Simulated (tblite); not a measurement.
# GFN1-xTB run of GeNH4Cl (SMILES [NH2][GeH2][Cl])

What is the vertical ionisation energy of GeNH4Cl at GFN1-xTB? The job is set up through a Python script.

Program for the calculation: tblite 0.8.0.

21 further runs of the same task are left out: 21 set aside as unsound or not needed.

## (1) The molecule

The species is GeNH4Cl (7 atoms), meant as a singlet with charge 0. As SMILES, `[NH2][GeH2][Cl]`. Geometry: relaxed at PBE0-D4/def2-TZVP. This is one conformer, not always the lowest.

Bond lengths: N1–Ge2 1.818 Å, Ge2–Cl3 2.176 Å, N1–H4 1.010 Å, N1–H5 1.010 Å, Ge2–H6 1.530 Å, Ge2–H7 1.530 Å. Angles: N1–Ge2–Cl3 112.8°, N1–Ge2–H6 108.7°, N1–Ge2–H7 108.7°, Cl3–Ge2–H6 105.8°, Cl3–Ge2–H7 105.8°, Ge2–N1–H4 115.0°, Ge2–N1–H5 115.0°, H6–Ge2–H7 115.1°, H4–N1–H5 109.1°.

## (2) Energy and forces at GFN1-xTB

Contents of molecule.xyz:

```xyz
7
start geometry
N     -0.792900     0.515500    -0.722700
Ge     0.579900     0.003300     0.353200
Cl     0.394500    -2.054600     1.034500
H     -1.700900     0.526800    -0.279600
H     -0.858900     0.014700    -1.597700
H      0.559300     0.864900     1.617200
H      1.880200     0.061300    -0.450600
```

Contents of job.py:

```python
"""GFN1-xTB energy and gradient"""
import json
import numpy as np
from tblite.interface import Calculator
from tblite.interface import symbols_to_numbers

symbols = list(map(str, np.loadtxt("molecule.xyz", skiprows=2, usecols=0, dtype=str, ndmin=1)))
numbers = np.array(symbols_to_numbers(symbols))
positions = np.loadtxt("molecule.xyz", skiprows=2, usecols=(1, 2, 3), ndmin=2) / 0.5291772

calculator = Calculator("GFN1-xTB", numbers, positions, charge=0, uhf=0)
calculator.set("accuracy", 0.1)
calculator.add("spin-polarization", 1.0)
res = calculator.singlepoint()

print(f"total energy: {res.get('energy'):.8f} Eh")
eps = np.atleast_2d(res.get("orbital-energies")) * 27.211386
occ = np.atleast_2d(res.get("orbital-occupations"))
filled = occ.sum(axis=0) if eps.shape[0] == 1 else occ[0]
homo = np.nonzero(filled > 0.5)[0].max()
print("  MO   occupation   energy/eV")
for i in range(max(0, homo - 4), min(eps.shape[1], homo + 5)):
    print(f"{i + 1:4d} {filled[i]:10.4f} {eps[0, i]:12.4f}")
mu = res.get("dipole") * 2.541746
print(f"Dipole moment: {np.linalg.norm(mu):.4f} D, components " + " ".join(f"{c:.4f}" for c in mu))
q = res.get("charges")
g = res.get("gradient")
print("atom     charge      dE/dx        dE/dy        dE/dz   (Eh/bohr)")
for i, s in enumerate(symbols):
    print(f"{s:<2}{i + 1:<3} {q[i]:9.4f} {g[i, 0]:12.7f} {g[i, 1]:12.7f} {g[i, 2]:12.7f}")
print(f"gradient norm {np.linalg.norm(g):.6f} Eh/bohr")
out = {k: np.asarray(res.get(k)).tolist() for k in ("energy", "gradient", "charges", "dipole", "orbital-energies", "orbital-occupations")}
out.update(symbols=symbols, positions=(positions * 0.529177210903).tolist())
json.dump(out, open("results.json", "w"))
```

Run with:

```sh
python job.py
```

Log:

```text
------------------------------------------------------------
  cycle        total energy    energy error   density error
------------------------------------------------------------
      1     -11.05890554449  -1.1117515E+01   3.6164717E-01
      2     -11.14161073245  -8.2705188E-02   2.1083271E-01
      3     -11.21913916984  -7.7528437E-02   1.5761614E-01
      4     -11.33713148279  -1.1799231E-01   1.8390451E-02
      5     -11.33745611768  -3.2463489E-04   5.8783378E-03
      6     -11.33746302396  -6.9062859E-06   1.9816549E-03
      7     -11.33746279869   2.2527354E-07   8.5589005E-04
      8     -11.33746561591  -2.8172168E-06   2.1472530E-04
      9     -11.33746570436  -8.8449976E-08   7.8663587E-05
     10     -11.33746571391  -9.5513801E-09   8.4212690E-06
     11     -11.33746571421  -3.0005154E-10   2.9204008E-06
     12     -11.33746571425  -4.1534776E-11   9.4586268E-08
------------------------------------------------------------

 total:                                   0.007 sec
total energy: -11.33746571 Eh
  MO   occupation   energy/eV
   6     1.0000     -13.3466
   7     1.0000     -13.2848
   8     1.0000     -12.6961
   9     1.0000     -12.5796
  10     1.0000     -11.3758
  11     0.0000      -5.4926
  12     0.0000      -5.1678
  13     0.0000      -4.9246
  14     0.0000      -3.6616
Dipole moment: 1.8081 D, components -1.2474 0.7351 -1.0830
atom     charge      dE/dx        dE/dy        dE/dz   (Eh/bohr)
N 1     -0.5152    0.0027030    0.0008377    0.0013455
Ge2      0.3298   -0.0154697   -0.0063304   -0.0074455
Cl3     -0.1362    0.0020711   -0.0033742    0.0026342
H 4      0.2048   -0.0015914    0.0011992    0.0010547
H 5      0.2048    0.0004930   -0.0000374   -0.0021491
H 6     -0.0440   -0.0025062    0.0089697    0.0154401
H 7     -0.0440    0.0143003   -0.0012647   -0.0108799
gradient norm 0.032044 Eh/bohr
```

Wall time 0.19 s (1 thread of Intel Xeon at 2.70GHz, shared host).

## (3) The doublet cation

Contents of run.py:

```python
import json
import numpy as np
from tblite.interface import Calculator

symbols = ["N", "Ge", "Cl", "H", "H", "H", "H"]
numbers = np.array([7, 32, 17, 1, 1, 1, 1])
positions = np.array([  # bohr
    [-1.498364, 0.974154, -1.365705],
    [1.095852, 0.006236, 0.667451],
    [0.745497, -3.882631, 1.954922],
    [-3.214235, 0.995508, -0.528367],
    [-1.623086, 0.027779, -3.019215],
    [1.056924, 1.634424, 3.056065],
    [3.553063, 0.115840, -0.851511],
])

calculator = Calculator("GFN1-xTB", numbers, positions, charge=1, uhf=1)
calculator.set("verbosity", 0)
calculator.set("accuracy", 0.1)
calculator.add("spin-polarization", 1.0)
wfn = calculator.singlepoint()

print(f"Energy: {wfn.get('energy') * 27.211386:.8f} eV")
eps = np.atleast_2d(wfn.get("orbital-energies")) * 27.211386
occ = np.atleast_2d(wfn.get("orbital-occupations"))
filled = occ.sum(axis=0) if eps.shape[0] == 1 else occ[0]
homo = np.nonzero(filled > 0.5)[0].max()
print(f"HOMO {eps[0, homo]:.4f} eV")
if homo + 1 < eps.shape[1]:
    print(f"LUMO {eps[0, homo + 1]:.4f} eV, gap {eps[0, homo + 1] - eps[0, homo]:.4f} eV")
mu = wfn.get("dipole") * 2.541746
print(f"Dipole moment: {np.linalg.norm(mu):.4f} D, components " + " ".join(f"{c:.4f}" for c in mu))
q = wfn.get("charges")
g = wfn.get("gradient")
print("atom     charge      dE/dx        dE/dy        dE/dz   (Eh/bohr)")
for i, s in enumerate(symbols):
    print(f"{s:<2}{i + 1:<3} {q[i]:9.4f} {g[i, 0]:12.7f} {g[i, 1]:12.7f} {g[i, 2]:12.7f}")
print(f"gradient norm {np.linalg.norm(g):.6f} Eh/bohr")
out = {k: np.asarray(wfn.get(k)).tolist() for k in ("energy", "gradient", "charges", "dipole", "orbital-energies", "orbital-occupations")}
out.update(symbols=symbols, positions=(positions * 0.529177210903).tolist())
json.dump(out, open("results.json", "w"))
```

Run with:

```sh
python run.py
```

Log:

```text
Energy: -293.87308892 eV
HOMO -17.9280 eV
LUMO -11.4511 eV, gap 6.4769 eV
Dipole moment: 2.3741 D, components -1.8551 -1.2657 -0.7700
atom     charge      dE/dx        dE/dy        dE/dz   (Eh/bohr)
N 1     -0.2701    0.0161692    0.0119582    0.0056247
Ge2      0.4580   -0.0426835    0.0019863   -0.0280592
Cl3      0.2212    0.0065453   -0.0107077    0.0083416
H 4      0.2677    0.0043363   -0.0046182    0.0015737
H 5      0.2677    0.0018903   -0.0030997    0.0054619
H 6      0.0278    0.0000016    0.0064247    0.0142875
H 7      0.0278    0.0137408   -0.0019437   -0.0072302
gradient norm 0.062066 Eh/bohr
```

Wall time 0.16 s (1 thread of Intel Xeon at 2.70GHz, shared host).

## (4) What came out

Level: GFN1-xTB.

```
                                             quantity         value
                        singlet GeNH4Cl: total energy  -11.33747 Eh
                       singlet GeNH4Cl: dipole moment        1.81 D
                         singlet GeNH4Cl: HOMO energy     -11.38 eV
                         singlet GeNH4Cl: LUMO energy      -5.49 eV
                       singlet GeNH4Cl: HOMO–LUMO gap       5.88 eV
            singlet GeNH4Cl: largest force on an atom    0.941 eV/Å
                         doublet cation: total energy  -10.79964 Eh
doublet cation: HOMO energy (as the program lists it)     -17.93 eV
doublet cation: LUMO energy (as the program lists it)     -11.45 eV
             doublet cation: largest force on an atom    2.629 eV/Å
   vertical ionisation energy (to the doublet cation)     14.635 eV
```

Removing an electron at fixed nuclei costs 14.64 eV (1412 kJ/mol). The largest force (singlet GeNH4Cl) is 0.94 eV/Å: the shape isn't a stationary point for this species at this level. xTB total energies overstate such differences by several eV unless an empirical shift is taken off; none is applied here. Mulliken charges (doublet cation) run from -0.27 on N1 to +0.46 on Ge2.
